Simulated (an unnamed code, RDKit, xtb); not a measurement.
**C5H8ClF: ranking a sample of isomers**

Which of a sample of isomers of C5H8ClF is the most stable in the gas at 298.15 K, and what are its properties? The sample is small against all isomers, and the most stable one of this formula need not be in it.

The funnel: GFN2-xTB relaxations, single points with a density functional, relaxations at B3LYP-D3(BJ)/def2-SVP, harmonic vibrations (at GFN2-xTB), and a last energy at a higher level. All values are calculated.

### 1 Possible bonding patterns

Isomers were taken from a list of plausible structures; this is a sample, not all of them. That gives 14 candidates.

| label | SMILES | spin |
| --- | --- | --- |
| c026 | C/C(=C/Cl)CCF | singlet |
| c120 | C[C@@]1(F)C[C@@H]1CCl | singlet |
| c377 | C[C@@H]1[C@@H](F)C[C@@H]1Cl | singlet |
| c409 | C=C(CCl)CCF | singlet |
| c437 | C[C@@H]1[C@H](Cl)[C@H]1CF | singlet |
| c590 | C/C=C/[C@H](Cl)CF | singlet |
| c617 | C[C@H](/C=C\Cl)CF | singlet |
| c656 | C=C(F)C[C@H](C)Cl | singlet |
| c746 | C=C(Cl)C[C@H](C)F | singlet |
| c751 | CC[C@@H]1C[C@@]1(F)Cl | singlet |
| c769 | FC1(Cl)CCCC1 | singlet |
| c778 | C[C@H]1C[C@@](F)(Cl)C1 | singlet |
| c899 | C[C@@H]1C[C@H](Cl)[C@@H]1F | singlet |
| c904 | C/C=C(/F)CCCl | singlet |

Candidates are built by distance geometry, with a force field where one applies, in up to four conformers (letters a to d).

### 2 Cheap relaxation of all starts

All 42 starts are relaxed the same way. One of them, c751a (taken from a list of plausible isomers, embedded by distance geometry and MMFF94), in full:

Input file start.xyz:

```xyz
15
c751a
C     -1.680284    -2.365432     1.620470
C     -1.185460    -1.424256     0.511529
C      0.318118    -1.431142     0.381266
C      0.939356    -1.085757    -0.940527
C      0.991314    -2.543119    -0.407432
Cl     2.461016    -3.154611     0.168971
F      0.140947    -3.456139    -1.098788
H     -1.385715    -3.416009     1.448633
H     -2.746006    -2.322808     1.739164
H     -1.240018    -2.064085     2.620295
H     -1.676332    -1.698552    -0.396409
H     -1.530387    -0.403809     0.750414
H      0.795999    -1.071432     1.320064
H      0.276804    -0.922708    -1.777056
H      1.890704    -0.538637    -0.922012
```

Command:

```
$ xtb start.xyz --gfn 2 --opt
```

The program printed, cut to the lines that bear on the results:

```text
* xtb version 6.7.1
[...]
          :  # basis functions                  42          :
[...]
          :  # electrons                        42          :
[...]
          :  Hamiltonian                  GFN2-xTB          :
[...]
          :  net charge                          0          :
          :  unpaired electrons                  0          :
[...]
   *** convergence criteria satisfied after 12 iterations ***
[...]
   *** GEOMETRY OPTIMIZATION CONVERGED AFTER 8 ITERATIONS ***
[...]
   *** convergence criteria satisfied after 3 iterations ***
[...]
         ::                     SUMMARY                     ::
         :::::::::::::::::::::::::::::::::::::::::::::::::::::
         :: total energy             -24.048023796221 Eh    ::
         :: gradient norm              0.000251097814 Eh/a0 ::
         :: HOMO-LUMO gap              6.650386339287 eV    ::
         ::.................................................::
         :: SCC energy               -24.279493856194 Eh    ::
         :: -> isotropic ES            0.019366619815 Eh    ::
         :: -> anisotropic ES          0.000632479022 Eh    ::
         :: -> anisotropic XC          0.004214544180 Eh    ::
         :: -> dispersion             -0.009562452427 Eh    ::
         :: repulsion energy           0.231470059973 Eh    ::
         :: add. restraining           0.000000000000 Eh    ::
         :: total charge               0.000000000000 e     ::
         :::::::::::::::::::::::::::::::::::::::::::::::::::::
[...]
        21        2.0000           -0.4121647             -11.2156 (HOMO)
        22                         -0.1677675              -4.5652 (LUMO)
[...]
     #   Z          covCN         q      C6AA      α(0)
     1   6          3.753    -0.107    22.601     6.779
     2   6          3.801    -0.053    21.524     6.605
     3   6          3.868    -0.034    21.137     6.538
     4   6          3.815    -0.091    22.224     6.710
     5   6          3.628     0.255    17.037     5.945
     6  17          0.932    -0.177   104.693    15.654
     7   9          0.809    -0.220    11.443     3.996
     8   1          0.925     0.049     2.332     2.388
     9   1          0.925     0.043     2.404     2.424
    10   1          0.925     0.039     2.460     2.453
    11   1          0.924     0.052     2.301     2.372
    12   1          0.924     0.045     2.385     2.415
    13   1          0.925     0.060     2.195     2.317
    14   1          0.926     0.072     2.065     2.247
[...]
     #   Z sym  total        # sym  WBO       # sym  WBO       # sym  WBO
 ---------------------------------------------------------------------------
     1   6      3.995 --     2      1.014    10      0.988     8      0.987
                             9      0.986
     2   6      3.994 --     1      1.014     3      1.004    11      0.976
                            12      0.972
     3   6      3.938 --     2      1.004    13      0.966     5      0.951
                             4      0.945
     4   6      3.934 --    15      0.976    14      0.971     5      0.962
                             3      0.945
     5   6      3.825 --     4      0.962     3      0.951     7      0.951
                             6      0.934
     6  17      1.046 --     5      0.934
     7   9      1.062 --     5      0.951
     8   1      0.998 --     1      0.987
[...]
molecular dipole:
                 x           y           z       tot (Debye)
 q only:       -0.527       1.018       0.219
   full:       -0.330       0.925       0.221       2.558
molecular quadrupole (traceless):
[...]
          | TOTAL ENERGY              -24.048023796221 Eh   |
          | GRADIENT NORM               0.000251097814 Eh/α |
          | HOMO-LUMO GAP               6.650386339287 eV   |
           -------------------------------------------------
[...]
```

### 3 Distinct minima at GFN2-xTB

42 of the 42 relaxations converged; 2 ended on a minimum already found. 40 distinct structures remain, the lowest 22 here:

| label | start | SMILES after | spin | energy (kcal/mol) |
| --- | --- | --- | --- | --- |
| c769a | drawn | FC1(Cl)CCCC1 | singlet | 0.0 |
| c778a | drawn | C[C@H]1C[C@@](F)(Cl)C1 | singlet | 12.8 |
| c778b | drawn | C[C@H]1C[C@@](F)(Cl)C1 | singlet | 12.8 |
| c377b | drawn | C[C@@H]1[C@@H](F)C[C@@H]1Cl | singlet | 14.8 |
| c899b | drawn | C[C@@H]1C[C@H](Cl)[C@@H]1F | singlet | 18.6 |
| c899a | drawn | C[C@@H]1C[C@H](Cl)[C@@H]1F | singlet | 18.8 |
| c026d | drawn | C/C(=C/Cl)CCF | singlet | 22.6 |
| c746b | drawn | C=C(Cl)C[C@H](C)F | singlet | 22.9 |
| c746a | drawn | C=C(Cl)C[C@H](C)F | singlet | 23.3 |
| c026b | drawn | C/C(=C/Cl)CCF | singlet | 23.3 |
| c120a | drawn | C[C@@]1(F)C[C@@H]1CCl | singlet | 23.4 |
| c746d | drawn | C=C(Cl)C[C@H](C)F | singlet | 23.8 |
| c437a | drawn | C[C@@H]1[C@H](Cl)[C@H]1CF | singlet | 24.0 |
| c120b | drawn | C[C@@]1(F)C[C@@H]1CCl | singlet | 24.2 |
| c746c | drawn | C=C(Cl)C[C@H](C)F | singlet | 24.2 |
| c026c | drawn | C/C(=C/Cl)CCF | singlet | 24.3 |
| c437b | drawn | C[C@@H]1[C@H](Cl)[C@H]1CF | singlet | 24.5 |
| c437c | drawn | C[C@@H]1[C@H](Cl)[C@H]1CF | singlet | 24.6 |
| c656a | drawn | C=C(F)C[C@H](C)Cl | singlet | 24.8 |
| c656b | drawn | C=C(F)C[C@H](C)Cl | singlet | 24.9 |
| c751a | drawn | CC[C@@H]1C[C@@]1(F)Cl | singlet | 25.1 |
| c751b | drawn | CC[C@@H]1C[C@@]1(F)Cl | singlet | 25.1 |

### 4 Second filter: single points

A choice of the minima (the low ones first, few conformers of a pattern, up to a cap) and the lowest that fell apart get a single point at r2SCAN-D4/def2-SVP on the tight-binding geometry, and one at HF/STO-3G for comparison. The lowest singlets are also tried as triplets at the same geometry (label ending in t). Within 30 kcal/mol but not screened, among others: c746d, c746c, c026c, c437c, c751a, c751b, c656c, c904b, c904a, c617a and 12 more. The first, c769a:

Input file input.yaml:

```yaml
crystal:
  periodic: [false, false, false]
  atoms:
    - {symbol: C, position_ang: [-0.271887, -0.741119, 1.703714]}
    - {symbol: C, position_ang: [-0.097861, -1.557282, 0.431038]}
    - {symbol: C, position_ang: [1.116484, -0.915182, -0.252502]}
    - {symbol: C, position_ang: [1.912389, -0.193619, 0.856888]}
    - {symbol: C, position_ang: [1.143241, -0.423230, 2.164726]}
    - {symbol: Cl, position_ang: [-1.224341, -1.600010, 2.947465]}
    - {symbol: F, position_ang: [-0.950086, 0.417087, 1.431586]}
    - {symbol: H, position_ang: [0.103220, -2.591744, 0.706024]}
    - {symbol: H, position_ang: [-0.996102, -1.523776, -0.182438]}
    - {symbol: H, position_ang: [0.784623, -0.196539, -1.000651]}
    - {symbol: H, position_ang: [1.720043, -1.667801, -0.755831]}
    - {symbol: H, position_ang: [2.928988, -0.574352, 0.934239]}
    - {symbol: H, position_ang: [1.969628, 0.872283, 0.641575]}
    - {symbol: H, position_ang: [1.533230, -1.282527, 2.708778]}
    - {symbol: H, position_ang: [1.155887, 0.444456, 2.821518]}
basis:
  gaussian: {orbitals: def2-SVP}
hamiltonian: {xc: r2scan, dispersion: d4}
scf: {lower_state_search: "off"}
```

Command:

```
$ dft run input.yaml --threads 4 --pin off --max-ram 7830MiB --events-out events.jsonl --progress --plain --runs-dir runs
```

The program printed, cut to the lines that bear on the results:

```text
Warning: RAYON_NUM_THREADS=4 ignored (pool sized by the plan → 4); use --threads N
Functional definition: r2SCAN
  name "r2SCAN"
[...]
1597 factors; their error is unknown
[...]
mean field -20540.27047289 eV, -754.8410171834 hartree, gradient 9.6e-6 eV, S^2 0.000000; 0 other end points of the search recorded, 0 dependent functions left out
reference -20540.27048255 eV, -754.8410175384 hartree; 32, 32 occupied and 110, 110 virtual orbitals, 1597 factors
Total energy: -20540.36696480 eV, -754.8445631956 hartree
Checks for a lower state left out: stability, starts, cluster_reference, orbital_swaps, neighbouring_geometries, increment
```

It took 1.9 s on 4 threads of Arm Neoverse V1, shared host; peak memory 0.2 GiB.

Relative energies in kcal/mol, each column from its lowest structure that stays in one piece:

| label | SMILES | spin | GFN2-xTB | HF/STO-3G | r2SCAN-D4/def2-SVP |
| --- | --- | --- | --- | --- | --- |
| c769a | FC1(Cl)CCCC1 | singlet | 0.0 | 0.0 | 0.0 |
| c656a | C=C(F)C[C@H](C)Cl | singlet | 24.8 | 43.8 | 16.8 |
| c656b | C=C(F)C[C@H](C)Cl | singlet | 24.9 | 44.1 | 17.3 |
| c778b | C[C@H]1C[C@@](F)(Cl)C1 | singlet | 12.8 | 21.2 | 18.0 |
| c746b | C=C(Cl)C[C@H](C)F | singlet | 22.9 | 48.9 | 18.3 |
| c778a | C[C@H]1C[C@@](F)(Cl)C1 | singlet | 12.8 | 21.1 | 18.4 |
| c746a | C=C(Cl)C[C@H](C)F | singlet | 23.3 | 48.4 | 18.6 |
| c026d | C/C(=C/Cl)CCF | singlet | 22.6 | 48.5 | 20.3 |
| c377b | C[C@@H]1[C@@H](F)C[C@@H]1Cl | singlet | 14.8 | 25.3 | 21.3 |
| c026b | C/C(=C/Cl)CCF | singlet | 23.3 | 49.1 | 21.5 |
| c120a | C[C@@]1(F)C[C@@H]1CCl | singlet | 23.4 | 41.5 | 22.7 |
| c899b | C[C@@H]1C[C@H](Cl)[C@@H]1F | singlet | 18.6 | 26.5 | 22.7 |
| c120b | C[C@@]1(F)C[C@@H]1CCl | singlet | 24.2 | 41.8 | 22.7 |
| c899a | C[C@@H]1C[C@H](Cl)[C@@H]1F | singlet | 18.8 | 26.1 | 23.1 |
| c437a | C[C@@H]1[C@H](Cl)[C@H]1CF | singlet | 24.0 | 46.1 | 26.1 |
| c437b | C[C@@H]1[C@H](Cl)[C@H]1CF | singlet | 24.5 | 46.8 | 27.4 |
| c656at | C=C(F)C[C@H](C)Cl | triplet | – | – | 115.6 |
| c769at | FC1(Cl)CCCC1 | triplet | – | – | 160.1 |

### 5 Relaxing the best candidates

4 candidates are relaxed at B3LYP-D3(BJ)/def2-SVP (chosen among the lowest in one piece, one conformer a pattern). The first, c769a:

Input file input.yaml:

```yaml
crystal:
  periodic: [false, false, false]
  atoms:
    - symbol: C
      position_ang: [-0.271887, -0.741119, 1.703714]
    - symbol: C
      position_ang: [-0.097861, -1.557282, 0.431038]
    - symbol: C
      position_ang: [1.116484, -0.915182, -0.252502]
    - symbol: C
      position_ang: [1.912389, -0.193619, 0.856888]
    - symbol: C
      position_ang: [1.143241, -0.423230, 2.164726]
    - symbol: Cl
      position_ang: [-1.224341, -1.600010, 2.947465]
    - symbol: F
      position_ang: [-0.950086, 0.417087, 1.431586]
    - symbol: H
      position_ang: [0.103220, -2.591744, 0.706024]
    - symbol: H
      position_ang: [-0.996102, -1.523776, -0.182438]
    - symbol: H
      position_ang: [0.784623, -0.196539, -1.000651]
    - symbol: H
      position_ang: [1.720043, -1.667801, -0.755831]
    - symbol: H
      position_ang: [2.928988, -0.574352, 0.934239]
    - symbol: H
      position_ang: [1.969628, 0.872283, 0.641575]
    - symbol: H
      position_ang: [1.533230, -1.282527, 2.708778]
    - symbol: H
      position_ang: [1.155887, 0.444456, 2.821518]
basis:
  gaussian:
    orbitals: def2-SVP
magnetization:
  spin_polarized: false
  initial_magnetization: 0
relax:
  f_tol: 0.006
scf:
  lower_state_search: "off"
hamiltonian:
  xc: {name: B3LYP}
  dispersion: d3bj
```

Command:

```
$ dft run input.yaml --threads 4 --pin off --max-ram 7830MiB --events-out events.jsonl --progress --plain --runs-dir runs
```

The program printed, cut to the lines that bear on the results:

```text
Warning: RAYON_NUM_THREADS=4 ignored (pool sized by the plan → 4); use --threads N
[...]
Functional definition: B3LYP
  name "B3LYP"
[...]
1593 factors; integrals over basis functions are off by at most 2.9e-4 eV
[...]
mean field -20545.79794822 eV, -755.0441481552 hartree, gradient 7.5e-6 eV, S^2 0.000000; 0 other end points of the search recorded, 0 dependent functions left out
[...]
reference -20545.79818878 eV, -755.0441569956 hartree; 32, 32 occupied and 110, 110 virtual orbitals, 1593 factors
relax step   1: F+E_penalty+E_count = -20546.45589556 eV  Δ(F+E_penalty+E_count) = +0.000e0 eV  max|allowed force component| = 3.960e-1 eV/Å  Δτ_max = 0.0000 Å  (14 SCF iters, accepted)
[...]
relax step   6: F+E_penalty+E_count = -20546.50530549 eV  Δ(F+E_penalty+E_count) = -1.040e-5 eV  max|allowed force component| = 2.013e-2 eV/Å  Δτ_max = 0.0035 Å  (13 SCF iters, accepted)
[...]
Atom 6 at    -0.872755     0.452398     1.352087 Å, force    -0.000382    -0.000048     0.000181 eV/Å
Atom 7 at     0.146813    -2.608265     0.749323 Å, force     0.000128    -0.000745     0.000249 eV/Å
Atom 8 at    -1.014429    -1.601679    -0.150513 Å, force    -0.000014    -0.000007    -0.000646 eV/Å
Atom 9 at     0.748613    -0.179430    -1.004871 Å, force    -0.000298     0.000186     0.000039 eV/Å
Atom 10 at     1.717012    -1.644545    -0.803287 Å, force     0.000185    -0.000025    -0.000660 eV/Å
Atom 11 at     2.951348    -0.531404     0.922980 Å, force     0.000529     0.000170    -0.000084 eV/Å
Atom 12 at     1.951421     0.901543     0.656319 Å, force    -0.000061     0.000186     0.000106 eV/Å
Atom 13 at     1.529365    -1.340847     2.687186 Å, force     0.000194    -0.000468     0.000425 eV/Å
Atom 14 at     1.160323     0.389806     2.885680 Å, force     0.000320     0.000395    -0.000043 eV/Å
Dipole moment:     0.418539    -0.125253    -0.217545 e Å
Checks for a lower state left out: stability, starts, cluster_reference, orbital_swaps, neighbouring_geometries, increment
```

Run time: 16 s. Hardware: 4 threads of Arm Neoverse V1, shared host; peak memory 0.38 GiB.

Energy change by step (eV): 0.0000, -0.0411, -0.0479, -0.0491, -0.0494, -0.0494, -0.0494.

After the run. Bond lengths: C1–C2 1.522 Å, C2–C3 1.543 Å, C3–C4 1.561 Å, C1–C5 1.522 Å, C4–C5 1.544 Å, C1–Cl6 1.804 Å, C1–F7 1.376 Å, C2–H8 1.100 Å, C2–H9 1.099 Å, C3–H10 1.099 Å, C3–H11 1.099 Å, C4–H12 1.099 Å, C4–H13 1.099 Å, C5–H14 1.100 Å, C5–H15 1.099 Å. Some angles: C1–C2–C3 103.1°, C2–C1–C5 104.7°, C2–C1–Cl6 113.4°, C2–C1–F7 108.8°, C5–C1–Cl6 113.4°, C5–C1–F7 108.9°, Cl6–C1–F7 107.6°, C2–C3–C4 105.9°, C3–C4–C5 106.0°, C1–C5–C4 103.2°.

### 6 The relaxed candidates

| label | spin | r2SCAN-D4/def2-SVP (kcal/mol) | B3LYP-D3(BJ)/def2-SVP, relaxed (kcal/mol) | time |
| --- | --- | --- | --- | --- |
| c769a | singlet | 0.0 | 0.0 | 16 s |
| c656a | singlet | 16.8 | 14.0 | 15 s |
| c746b | singlet | 18.3 | 14.9 | 21 s |
| c778b | singlet | 18.0 | 16.9 | 21 s |

c769a: Bond lengths: C1–C2 1.522 Å, C2–C3 1.543 Å, C3–C4 1.561 Å, C1–C5 1.522 Å, C4–C5 1.544 Å, C1–Cl6 1.804 Å, C1–F7 1.376 Å, C2–H8 1.100 Å, C2–H9 1.099 Å, C3–H10 1.099 Å, C3–H11 1.099 Å, C4–H12 1.099 Å, C4–H13 1.099 Å, C5–H14 1.100 Å, C5–H15 1.099 Å. Some angles: C1–C2–C3 103.1°, C2–C1–C5 104.7°, C2–C1–Cl6 113.4°, C2–C1–F7 108.8°, C5–C1–Cl6 113.4°, C5–C1–F7 108.9°, Cl6–C1–F7 107.6°, C2–C3–C4 105.9°, C3–C4–C5 106.0°, C1–C5–C4 103.2°.

c656a: Bond lengths: C1–C2 1.331 Å, C2–C3 1.495 Å, C3–C4 1.534 Å, C4–C5 1.518 Å, C4–Cl6 1.823 Å, C2–F7 1.352 Å, C1–H8 1.091 Å, C1–H9 1.090 Å, C3–H10 1.103 Å, C3–H11 1.100 Å, C4–H12 1.098 Å, C5–H13 1.101 Å, C5–H14 1.102 Å, C5–H15 1.099 Å. Some angles: C1–C2–C3 128.3°, C1–C2–F7 119.7°, C3–C2–F7 111.9°, C2–C3–C4 112.4°, C3–C4–C5 114.1°, C3–C4–Cl6 108.2°, C5–C4–Cl6 109.6°, C2–C1–H8 120.7°, C2–C1–H9 120.1°, C2–C3–H10 108.9°.

c746b: Bond lengths: C1–C2 1.334 Å, C2–C3 1.499 Å, C3–C4 1.532 Å, C4–C5 1.515 Å, C2–Cl6 1.764 Å, C4–F7 1.393 Å, C1–H8 1.092 Å, C1–H9 1.091 Å, C3–H10 1.101 Å, C3–H11 1.103 Å, C4–H12 1.103 Å, C5–H13 1.100 Å, C5–H14 1.102 Å, C5–H15 1.100 Å. Some angles: C1–C2–C3 126.3°, C1–C2–Cl6 119.6°, C3–C2–Cl6 114.1°, C2–C3–C4 114.4°, C3–C4–C5 114.1°, C3–C4–F7 106.9°, C5–C4–F7 109.1°, C2–C1–H8 119.6°, C2–C1–H9 121.8°, C2–C3–H10 108.8°.

c778b: Bond lengths: C1–C2 1.523 Å, C2–C3 1.559 Å, C3–C4 1.536 Å, C2–C5 1.559 Å, C4–C5 1.536 Å, C4–Cl6 1.811 Å, C4–F7 1.359 Å, C1–H8 1.101 Å, C1–H9 1.102 Å, C1–H10 1.102 Å, C2–H11 1.100 Å, C3–H12 1.098 Å, C3–H13 1.100 Å, C5–H14 1.100 Å, C5–H15 1.098 Å. Some angles: C1–C2–C3 115.0°, C1–C2–C5 115.0°, C3–C2–C5 89.0°, C2–C3–C4 88.8°, C3–C4–C5 90.7°, C3–C4–Cl6 113.1°, C3–C4–F7 115.8°, C5–C4–Cl6 113.1°, C5–C4–F7 115.8°, Cl6–C4–F7 107.8°.

### 7 Vibrations and thermal terms

The lowest few in one piece go on as finalists (c778b drops out). In this search the thermal terms come from GFN2-xTB at its own nearest minimum. The first, c769a:

Input file start.xyz:

```xyz
15
c769a
C     -0.269015    -0.735233     1.697537
C     -0.090089    -1.578984     0.443272
C      1.106701    -0.907016    -0.262582
C      1.912112    -0.178254     0.858974
C      1.147984    -0.446700     2.173226
Cl    -1.297945    -1.524743     2.950798
F     -0.872755     0.452398     1.352087
H      0.146813    -2.608265     0.749323
H     -1.014429    -1.601679    -0.150513
H      0.748613    -0.179430    -1.004871
H      1.717012    -1.644545    -0.803287
H      2.951348    -0.531404     0.922980
H      1.951421     0.901543     0.656319
H      1.529365    -1.340847     2.687186
H      1.160323     0.389806     2.885680
```

Command:

```
$ xtb start.xyz --gfn 2 --ohess tight
```

The program printed, cut to the lines that bear on the results:

```text
* xtb version 6.7.1
[...]
          :  # basis functions                  42          :
[...]
          :  # electrons                        42          :
[...]
          :  Hamiltonian                  GFN2-xTB          :
[...]
          :  net charge                          0          :
          :  unpaired electrons                  0          :
[...]
   *** convergence criteria satisfied after 12 iterations ***
[...]
   *** GEOMETRY OPTIMIZATION CONVERGED AFTER 9 ITERATIONS ***
[...]
   *** convergence criteria satisfied after 3 iterations ***
[...]
         ::                     SUMMARY                     ::
         :::::::::::::::::::::::::::::::::::::::::::::::::::::
         :: total energy             -24.087979055426 Eh    ::
         :: gradient norm              0.000162268034 Eh/a0 ::
         :: HOMO-LUMO gap              6.857491202700 eV    ::
         ::.................................................::
         :: SCC energy               -24.302461504168 Eh    ::
         :: -> isotropic ES            0.021381342190 Eh    ::
         :: -> anisotropic ES         -0.000113041289 Eh    ::
         :: -> anisotropic XC          0.003437986820 Eh    ::
         :: -> dispersion             -0.010296285005 Eh    ::
         :: repulsion energy           0.214482448742 Eh    ::
         :: add. restraining           0.000000000000 Eh    ::
         :: total charge               0.000000000000 e     ::
         :::::::::::::::::::::::::::::::::::::::::::::::::::::
[...]
        21        2.0000           -0.4219064             -11.4807 (HOMO)
        22                         -0.1698970              -4.6231 (LUMO)
[...]
molecular dipole:
                 x           y           z       tot (Debye)
 q only:        1.110      -0.245      -0.633
   full:        0.982      -0.280      -0.518       2.910
molecular quadrupole (traceless):
[...]
          | TOTAL ENERGY              -24.087979055484 Eh   |
          | TOTAL ENTHALPY            -23.959880702776 Eh   |
          | TOTAL FREE ENERGY         -23.997731617742 Eh   |
          | GRADIENT NORM               0.000161512140 Eh/α |
[...]
```

### 8 Zero-point energy and free-energy terms

As xtb prints them, at 298.15 K, with its own treatment of low modes:

| label | SMILES | spin | lowest mode (cm⁻¹) | zero-point (kcal/mol) | G − E (kcal/mol) |
| --- | --- | --- | --- | --- | --- |
| c769a | FC1(Cl)CCCC1 | singlet | 84i | 75.9 | 56.6 |
| c656a | C=C(F)C[C@H](C)Cl | singlet | 42 | 73.6 | 52.6 |
| c746b | C=C(Cl)C[C@H](C)F | singlet | 39 | 73.6 | 52.6 |

c769a keeps an imaginary mode, so the thermal terms were not taken at a true minimum.

(Continued in part 2 of 2.)
